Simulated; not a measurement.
# A Cd vacancy in chalcopyrite CdGeP2, 63 atoms, charge −2, part 2 of 2

PAW. The steps go on from the part before.

### 3 HSE06 on the final geometry

Contents of in.yaml:

```yaml
crystal:
  lattice:
    - [11.426898, -0.000724, -0.000256]
    - [-0.000724, 11.426898, -0.000256]
    - [-0.000241, -0.000241, 10.837873]
  atoms:
    - { symbol: Cd, position: [0.001036, 0.001127, 0.001947] }
    - { symbol: Cd, position: [0.000362, 0.500029, 0.000771] }
    - { symbol: Cd, position: [0.506780, 0.010880, 0.013290] }
    - { symbol: Cd, position: [0.494895, 0.490612, 0.011393] }
    - { symbol: Cd, position: [0.000385, 0.249574, 0.251811] }
    - { symbol: Cd, position: [0.999811, 0.749315, 0.251734] }
    - { symbol: Cd, position: [0.500132, 0.749601, 0.251642] }
    - { symbol: Cd, position: [0.252098, 0.002238, 0.752823] }
    - { symbol: Cd, position: [0.252097, 0.499188, 0.750612] }
    - { symbol: Cd, position: [0.748794, 0.000642, 0.750969] }
    - { symbol: Cd, position: [0.749652, 0.497901, 0.750739] }
    - { symbol: Cd, position: [0.259243, 0.244070, 0.491043] }
    - { symbol: Cd, position: [0.249928, 0.750405, 0.502435] }
    - { symbol: Cd, position: [0.739373, 0.255744, 0.489906] }
    - { symbol: Cd, position: [0.749473, 0.748596, 0.501309] }
    - { symbol: Ge, position: [0.000556, 0.000969, 0.499473] }
    - { symbol: Ge, position: [0.999842, 0.498761, 0.498315] }
    - { symbol: Ge, position: [0.496792, 0.002663, 0.494532] }
    - { symbol: Ge, position: [0.504244, 0.495065, 0.491907] }
    - { symbol: Ge, position: [0.254658, 0.004731, 0.254602] }
    - { symbol: Ge, position: [0.254187, 0.497308, 0.246284] }
    - { symbol: Ge, position: [0.746995, 0.004148, 0.246139] }
    - { symbol: Ge, position: [0.744835, 0.493902, 0.251793] }
    - { symbol: Ge, position: [0.255086, 0.255920, 0.006534] }
    - { symbol: Ge, position: [0.252290, 0.750617, 0.001091] }
    - { symbol: Ge, position: [0.748689, 0.246340, 0.004176] }
    - { symbol: Ge, position: [0.749686, 0.750258, 0.000452] }
    - { symbol: Ge, position: [0.000901, 0.250672, 0.747535] }
    - { symbol: Ge, position: [0.000307, 0.750562, 0.749999] }
    - { symbol: Ge, position: [0.500522, 0.250393, 0.749533] }
    - { symbol: Ge, position: [0.500699, 0.749714, 0.751359] }
    - { symbol: P, position: [0.141693, 0.125311, 0.125641] }
    - { symbol: P, position: [0.140622, 0.624916, 0.125012] }
    - { symbol: P, position: [0.633527, 0.143889, 0.145759] }
    - { symbol: P, position: [0.639575, 0.623267, 0.124543] }
    - { symbol: P, position: [0.113169, 0.125288, 0.622246] }
    - { symbol: P, position: [0.109021, 0.623065, 0.625389] }
    - { symbol: P, position: [0.609207, 0.124003, 0.623059] }
    - { symbol: P, position: [0.608616, 0.621749, 0.623935] }
    - { symbol: P, position: [0.370572, 0.359560, 0.147143] }
    - { symbol: P, position: [0.360684, 0.876840, 0.125799] }
    - { symbol: P, position: [0.860464, 0.374436, 0.124310] }
    - { symbol: P, position: [0.859638, 0.874874, 0.125329] }
    - { symbol: P, position: [0.391637, 0.118880, 0.356724] }
    - { symbol: P, position: [0.373101, 0.609596, 0.376213] }
    - { symbol: P, position: [0.872482, 0.109740, 0.375748] }
    - { symbol: P, position: [0.872177, 0.606860, 0.373528] }
    - { symbol: P, position: [0.127471, 0.389610, 0.375003] }
    - { symbol: P, position: [0.125659, 0.890559, 0.375003] }
    - { symbol: P, position: [0.605369, 0.375850, 0.350850] }
    - { symbol: P, position: [0.626329, 0.889997, 0.375331] }
    - { symbol: P, position: [0.125458, 0.359525, 0.875345] }
    - { symbol: P, position: [0.125436, 0.859879, 0.875227] }
    - { symbol: P, position: [0.624573, 0.358796, 0.877221] }
    - { symbol: P, position: [0.622279, 0.862654, 0.879069] }
    - { symbol: P, position: [0.390598, 0.374768, 0.622525] }
    - { symbol: P, position: [0.390401, 0.875614, 0.625948] }
    - { symbol: P, position: [0.886859, 0.372341, 0.620382] }
    - { symbol: P, position: [0.889770, 0.875283, 0.625064] }
    - { symbol: P, position: [0.376366, 0.141445, 0.878506] }
    - { symbol: P, position: [0.377217, 0.637015, 0.878475] }
    - { symbol: P, position: [0.875674, 0.139869, 0.874360] }
    - { symbol: P, position: [0.874308, 0.639882, 0.874402] }
  symmetry: { detect: false }
kpoints:
  mp_grid: { grid: [1, 1, 1], shift: [0.25, 0.25, 0.25] }
hamiltonian:
  xc: hse06
total_charge: -2
scf:
  occupations: { method: fermi_dirac, width: 0.01 }
output:
  forces: true
  eigenvalues: true
  populations: true
  charged_corrections: { epsilon: 13 }
  eigenstates: { kpoints: [[0.25, 0.25, 0.25]], e_range: [-6.0, 6.0], localisation: true }
```

On the command line:

```
$ dft run in.yaml --threads 8 --pin off --max-ram 118750MiB --runs-dir r --events-out ev --progress --plain --backend cuda --devices 0, --max-vram 170GiB
```

Only the run's report was kept, not its log:

```tsv
item	value
plane waves	27593
k points	1
bands	412
electrons	686
SCF iterations	23
outer exchange loops	2
free energy (eV)	-216793.6699
E at zero smearing (eV)	-216793.6699
Fermi energy (eV)	8.395
largest force (eV/Å)	0.284 on atom 50
monopole term (eV)	0.559
```

It took 26 s on 1 × NVIDIA GB200 with 8 threads of Arm Neoverse-V2, shared host; peak host memory 4.6 GiB.

At the single k point (¼, ¼, ¼) the filled levels end at 7.267 eV and the empty ones begin at 9.523 eV, a spacing of 2.26 eV. This point lies off Γ, so the spacing can exceed the gap by much.

The states next to the gap (eigenstates.tsv), from the top filled level:

```tsv
level (eV)	spin	filling	atoms sharing it	main element	its share	largest atom
-0.33	both	2.00	33.5	P	0.75	–
-0.22	both	2.00	32.0	P	0.76	–
-0.18	both	2.00	34.9	P	0.75	–
0.00	both	2.00	26.0	P	0.77	P44 (0.13)
2.26	both	0.00	57.9	P	0.56	–
2.47	both	0.00	44.9	P	0.55	–
2.52	both	0.00	52.5	P	0.55	–
2.57	both	0.00	52.7	P	0.55	–
```

The largest force by HSE06 is 0.28 eV/Å, on P50: the geometry is not this level's minimum.

### 4 The band

Changes to in.yaml since step 3:

```diff
@@ -73,3 +73,3 @@
 hamiltonian:
-  xc: hse06
+  xc: pbesol
 total_charge: -2
@@ -77,7 +77,70 @@
   occupations: { method: fermi_dirac, width: 0.01 }
-output:
-  forces: true
-  eigenvalues: true
-  populations: true
-  charged_corrections: { epsilon: 13 }
-  eigenstates: { kpoints: [[0.25, 0.25, 0.25]], e_range: [-6.0, 6.0], localisation: true }
+neb:
+  images: 5
+  f_tol: 0.06
+  max_iterations: 90
+  relax_end_points: true
+  final_atoms:
+    - { symbol: Cd, position: [0.001036, 0.001127, 0.001947] }
+    - { symbol: Cd, position: [0.000362, 0.500029, 0.000771] }
+    - { symbol: Cd, position: [0.500000, 0.250000, 0.249990] }
+    - { symbol: Cd, position: [0.494895, 0.490612, 0.011393] }
+    - { symbol: Cd, position: [0.000385, 0.249574, 0.251811] }
+    - { symbol: Cd, position: [0.999811, 0.749315, 0.251734] }
+    - { symbol: Cd, position: [0.500132, 0.749601, 0.251642] }
+    - { symbol: Cd, position: [0.252098, 0.002238, 0.752823] }
+    - { symbol: Cd, position: [0.252097, 0.499188, 0.750612] }
+    - { symbol: Cd, position: [0.748794, 0.000642, 0.750969] }
+    - { symbol: Cd, position: [0.749652, 0.497901, 0.750739] }
+    - { symbol: Cd, position: [0.259243, 0.244070, 0.491043] }
+    - { symbol: Cd, position: [0.249928, 0.750405, 0.502435] }
+    - { symbol: Cd, position: [0.739373, 0.255744, 0.489906] }
+    - { symbol: Cd, position: [0.749473, 0.748596, 0.501309] }
+    - { symbol: Ge, position: [0.000556, 0.000969, 0.499473] }
+    - { symbol: Ge, position: [0.999842, 0.498761, 0.498315] }
+    - { symbol: Ge, position: [0.496792, 0.002663, 0.494532] }
+    - { symbol: Ge, position: [0.504244, 0.495065, 0.491907] }
+    - { symbol: Ge, position: [0.254658, 0.004731, 0.254602] }
+    - { symbol: Ge, position: [0.254187, 0.497308, 0.246284] }
+    - { symbol: Ge, position: [0.746995, 0.004148, 0.246139] }
+    - { symbol: Ge, position: [0.744835, 0.493902, 0.251793] }
+    - { symbol: Ge, position: [0.255086, 0.255920, 0.006534] }
+    - { symbol: Ge, position: [0.252290, 0.750617, 0.001091] }
+    - { symbol: Ge, position: [0.748689, 0.246340, 0.004176] }
+    - { symbol: Ge, position: [0.749686, 0.750258, 0.000452] }
+    - { symbol: Ge, position: [0.000901, 0.250672, 0.747535] }
+    - { symbol: Ge, position: [0.000307, 0.750562, 0.749999] }
+    - { symbol: Ge, position: [0.500522, 0.250393, 0.749533] }
+    - { symbol: Ge, position: [0.500699, 0.749714, 0.751359] }
+    - { symbol: P, position: [0.141693, 0.125311, 0.125641] }
+    - { symbol: P, position: [0.140622, 0.624916, 0.125012] }
+    - { symbol: P, position: [0.633527, 0.143889, 0.145759] }
+    - { symbol: P, position: [0.639575, 0.623267, 0.124543] }
+    - { symbol: P, position: [0.113169, 0.125288, 0.622246] }
+    - { symbol: P, position: [0.109021, 0.623065, 0.625389] }
+    - { symbol: P, position: [0.609207, 0.124003, 0.623059] }
+    - { symbol: P, position: [0.608616, 0.621749, 0.623935] }
+    - { symbol: P, position: [0.370572, 0.359560, 0.147143] }
+    - { symbol: P, position: [0.360684, 0.876840, 0.125799] }
+    - { symbol: P, position: [0.860464, 0.374436, 0.124310] }
+    - { symbol: P, position: [0.859638, 0.874874, 0.125329] }
+    - { symbol: P, position: [0.391637, 0.118880, 0.356724] }
+    - { symbol: P, position: [0.373101, 0.609596, 0.376213] }
+    - { symbol: P, position: [0.872482, 0.109740, 0.375748] }
+    - { symbol: P, position: [0.872177, 0.606860, 0.373528] }
+    - { symbol: P, position: [0.127471, 0.389610, 0.375003] }
+    - { symbol: P, position: [0.125659, 0.890559, 0.375003] }
+    - { symbol: P, position: [0.605369, 0.375850, 0.350850] }
+    - { symbol: P, position: [0.626329, 0.889997, 0.375331] }
+    - { symbol: P, position: [0.125458, 0.359525, 0.875345] }
+    - { symbol: P, position: [0.125436, 0.859879, 0.875227] }
+    - { symbol: P, position: [0.624573, 0.358796, 0.877221] }
+    - { symbol: P, position: [0.622279, 0.862654, 0.879069] }
+    - { symbol: P, position: [0.390598, 0.374768, 0.622525] }
+    - { symbol: P, position: [0.390401, 0.875614, 0.625948] }
+    - { symbol: P, position: [0.886859, 0.372341, 0.620382] }
+    - { symbol: P, position: [0.889770, 0.875283, 0.625064] }
+    - { symbol: P, position: [0.376366, 0.141445, 0.878506] }
+    - { symbol: P, position: [0.377217, 0.637015, 0.878475] }
+    - { symbol: P, position: [0.875674, 0.139869, 0.874360] }
+    - { symbol: P, position: [0.874308, 0.639882, 0.874402] }
```

On the command line:

```
$ dft run in.yaml --threads 8 --pin off --max-ram 118750MiB --runs-dir r --events-out ev --progress --plain --backend cuda --devices 0, --max-vram 170GiB
```

From the report of the run (the log itself wasn't saved):

```tsv
item	value
plane waves	27593
k points	1
bands	412
electrons	686
SCF iterations of the last step	6
free energy (eV)	-214485.6557
E at zero smearing (eV)	-214485.6557
Fermi energy (eV)	8.240
largest force (eV/Å)	0.045 on atom 3
```

It took 34 s on 1 × NVIDIA GB200 with 8 threads of Arm Neoverse-V2, shared host; peak host memory 3 GiB.

Images of the final band:

```tsv
image	path (Å)	energy (eV)	Cd3: x	y	z (Å)
0	0.00	0.000	5.787	0.139	0.161
1	0.79	0.248	5.593	0.554	0.585
2	1.58	0.647	5.326	1.044	1.071
3	2.38	0.968	5.186	1.482	1.419
4	3.14	0.678	5.362	1.885	1.744
5	3.90	0.248	5.611	2.350	2.207
6	4.66	0.000	5.782	2.722	2.593
```

At the highest image the nearest atoms to Cd3 are P34 at 2.43 Å, P44 at 2.63 Å, P60 at 2.70 Å, P40 at 2.82 Å, P41 at 2.92 Å.

The barrier read from these images is 0.97 eV, at the single k point (¼, ¼, ¼) in a cell of 63 atoms; the order of the top was left open. The log doubts the barrier: the images may stand on different electronic states.

### 5 Single point with HSE06

Contents of in.yaml:

```yaml
crystal:
  lattice:
    - [11.426898, -0.000724, -0.000256]
    - [-0.000724, 11.426898, -0.000256]
    - [-0.000241, -0.000241, 10.837873]
  atoms:
    - { symbol: Cd, position: [0.998402, 0.999656, 0.998048] }
    - { symbol: Cd, position: [0.000120, 0.508495, 0.001716] }
    - { symbol: Cd, position: [0.453821, 0.129725, 0.130894] }
    - { symbol: Cd, position: [0.497528, 0.494124, 0.008381] }
    - { symbol: Cd, position: [0.999351, 0.249184, 0.254414] }
    - { symbol: Cd, position: [0.001833, 0.739075, 0.250180] }
    - { symbol: Cd, position: [0.496680, 0.756460, 0.242781] }
    - { symbol: Cd, position: [0.261958, 0.001448, 0.762464] }
    - { symbol: Cd, position: [0.253889, 0.501857, 0.750365] }
    - { symbol: Cd, position: [0.736854, 0.995839, 0.762922] }
    - { symbol: Cd, position: [0.753102, 0.496902, 0.748578] }
    - { symbol: Cd, position: [0.260147, 0.249373, 0.492200] }
    - { symbol: Cd, position: [0.253078, 0.749535, 0.504344] }
    - { symbol: Cd, position: [0.735825, 0.254590, 0.488565] }
    - { symbol: Cd, position: [0.752249, 0.751211, 0.502870] }
    - { symbol: Ge, position: [0.001292, 0.000377, 0.506764] }
    - { symbol: Ge, position: [0.000005, 0.498778, 0.498705] }
    - { symbol: Ge, position: [0.500251, 0.000775, 0.494370] }
    - { symbol: Ge, position: [0.507219, 0.497030, 0.492592] }
    - { symbol: Ge, position: [0.239313, 0.992283, 0.252761] }
    - { symbol: Ge, position: [0.257751, 0.496722, 0.249511] }
    - { symbol: Ge, position: [0.760960, 0.995920, 0.249825] }
    - { symbol: Ge, position: [0.743873, 0.494790, 0.251500] }
    - { symbol: Ge, position: [0.241017, 0.258423, 0.996294] }
    - { symbol: Ge, position: [0.257978, 0.754279, 0.001615] }
    - { symbol: Ge, position: [0.760653, 0.253103, 0.998897] }
    - { symbol: Ge, position: [0.745849, 0.753610, 0.997013] }
    - { symbol: Ge, position: [0.002674, 0.248469, 0.741552] }
    - { symbol: Ge, position: [0.000608, 0.751244, 0.750231] }
    - { symbol: Ge, position: [0.499713, 0.250181, 0.754577] }
    - { symbol: Ge, position: [0.508755, 0.752922, 0.755451] }
    - { symbol: P, position: [0.134874, 0.125088, 0.124574] }
    - { symbol: P, position: [0.148920, 0.623784, 0.124406] }
    - { symbol: P, position: [0.665982, 0.124244, 0.124620] }
    - { symbol: P, position: [0.639942, 0.625133, 0.124847] }
    - { symbol: P, position: [0.121684, 0.122610, 0.624898] }
    - { symbol: P, position: [0.108707, 0.623636, 0.624931] }
    - { symbol: P, position: [0.607977, 0.124373, 0.625031] }
    - { symbol: P, position: [0.611977, 0.622793, 0.624373] }
    - { symbol: P, position: [0.363809, 0.359852, 0.131906] }
    - { symbol: P, position: [0.363208, 0.891012, 0.118572] }
    - { symbol: P, position: [0.865514, 0.379550, 0.126331] }
    - { symbol: P, position: [0.866614, 0.866533, 0.124613] }
    - { symbol: P, position: [0.376506, 0.106806, 0.357707] }
    - { symbol: P, position: [0.377187, 0.611884, 0.374829] }
    - { symbol: P, position: [0.875311, 0.109297, 0.381407] }
    - { symbol: P, position: [0.871047, 0.605622, 0.375157] }
    - { symbol: P, position: [0.127982, 0.390333, 0.374936] }
    - { symbol: P, position: [0.117735, 0.882906, 0.380643] }
    - { symbol: P, position: [0.604778, 0.376351, 0.349716] }
    - { symbol: P, position: [0.628050, 0.889048, 0.372322] }
    - { symbol: P, position: [0.117318, 0.365902, 0.869100] }
    - { symbol: P, position: [0.127387, 0.858897, 0.875261] }
    - { symbol: P, position: [0.627461, 0.360035, 0.877518] }
    - { symbol: P, position: [0.607622, 0.870652, 0.898463] }
    - { symbol: P, position: [0.392965, 0.375997, 0.624114] }
    - { symbol: P, position: [0.393783, 0.875219, 0.626633] }
    - { symbol: P, position: [0.887538, 0.369422, 0.616481] }
    - { symbol: P, position: [0.886946, 0.878785, 0.632533] }
    - { symbol: P, position: [0.380165, 0.143548, 0.894208] }
    - { symbol: P, position: [0.379126, 0.639539, 0.876178] }
    - { symbol: P, position: [0.877078, 0.139648, 0.867494] }
    - { symbol: P, position: [0.872969, 0.641984, 0.873406] }
  symmetry: { detect: false }
kpoints:
  mp_grid: { grid: [1, 1, 1], shift: [0.25, 0.25, 0.25] }
hamiltonian:
  xc: hse06
total_charge: -2
scf:
  occupations: { method: fermi_dirac, width: 0.01 }
output:
  forces: true
  eigenvalues: true
  populations: true
  charged_corrections: { epsilon: 13 }
  eigenstates: { kpoints: [[0.25, 0.25, 0.25]], e_range: [-6.0, 6.0], localisation: true }
```

On the command line:

```
$ dft run in.yaml --threads 8 --pin off --max-ram 118750MiB --runs-dir r --events-out ev --progress --plain --backend cuda --devices 0, --max-vram 170GiB
```

From the report of the run (the log itself wasn't saved):

```tsv
item	value
plane waves	27593
k points	1
bands	412
electrons	686
SCF iterations	26
outer exchange loops	3
free energy (eV)	-216792.6342
E at zero smearing (eV)	-216792.6342
Fermi energy (eV)	8.329
largest force (eV/Å)	0.285 on atom 40
monopole term (eV)	0.559
```

Wall time 27 s (1 × NVIDIA GB200 with 8 threads of Arm Neoverse-V2, shared host); peak host memory 4.6 GiB.

At the single k point (¼, ¼, ¼) the filled levels end at 7.235 eV and the empty ones begin at 9.424 eV, a spacing of 2.19 eV. This point lies off Γ, so the spacing can exceed the gap by much.

Frontier states and how far they spread:

```tsv
level (eV)	spin	filling	atoms sharing it	main element	its share	largest atom
-0.36	both	2.00	41.5	P	0.75	–
-0.27	both	2.00	34.4	P	0.75	–
-0.18	both	2.00	33.2	P	0.76	–
-0.04	both	2.00	41.6	P	0.77	–
0.00	both	2.00	5.2	P	0.80	P34 (0.43)
2.19	both	0.00	40.7	P	0.55	–
2.33	both	0.00	44.0	P	0.53	–
2.48	both	0.00	47.3	P	0.54	–
```

### 6 Outcome

This closing draws on all 2 parts.

| level | time | top filled to lowest empty (eV) |
| --- | --- | --- |
| PBEsol, relaxation | 3.8 s (GPU) | 1.40 |
| HSE06 | 26 s (GPU) | 2.26 |
| HSE06, at the band's top | 27 s (GPU) | 2.19 |

```
                   quantity                             value
                 relaxation  4 recorded steps, 1.23 eV gained
              largest shift                      0.39 Å (P50)
barrier forwards, backwards                     0.97, 0.97 eV
                       jump                      Cd by 3.55 Å
            band iterations                                 8
    top less start by HSE06                           1.04 eV
```

The relaxation lowers the energy by 1.23 eV; the largest shift is 0.39 Å (P50). The PBEsol barrier is 0.97 eV forwards and 0.97 eV back, about 37 times kT at 300 K, without charge corrections. The cell's size and k points aren't converged for it. The program's check left the order of the top open. On the same two geometries HSE06 gives 1.04 eV. At the same k points, PBEsol gives a spacing 0.86 eV smaller than the 2.26 eV of HSE06. In a defect cell this spacing can involve defect levels, so it need not be the gap. No spin–orbit coupling is included; with elements this heavy it would shift the edges.
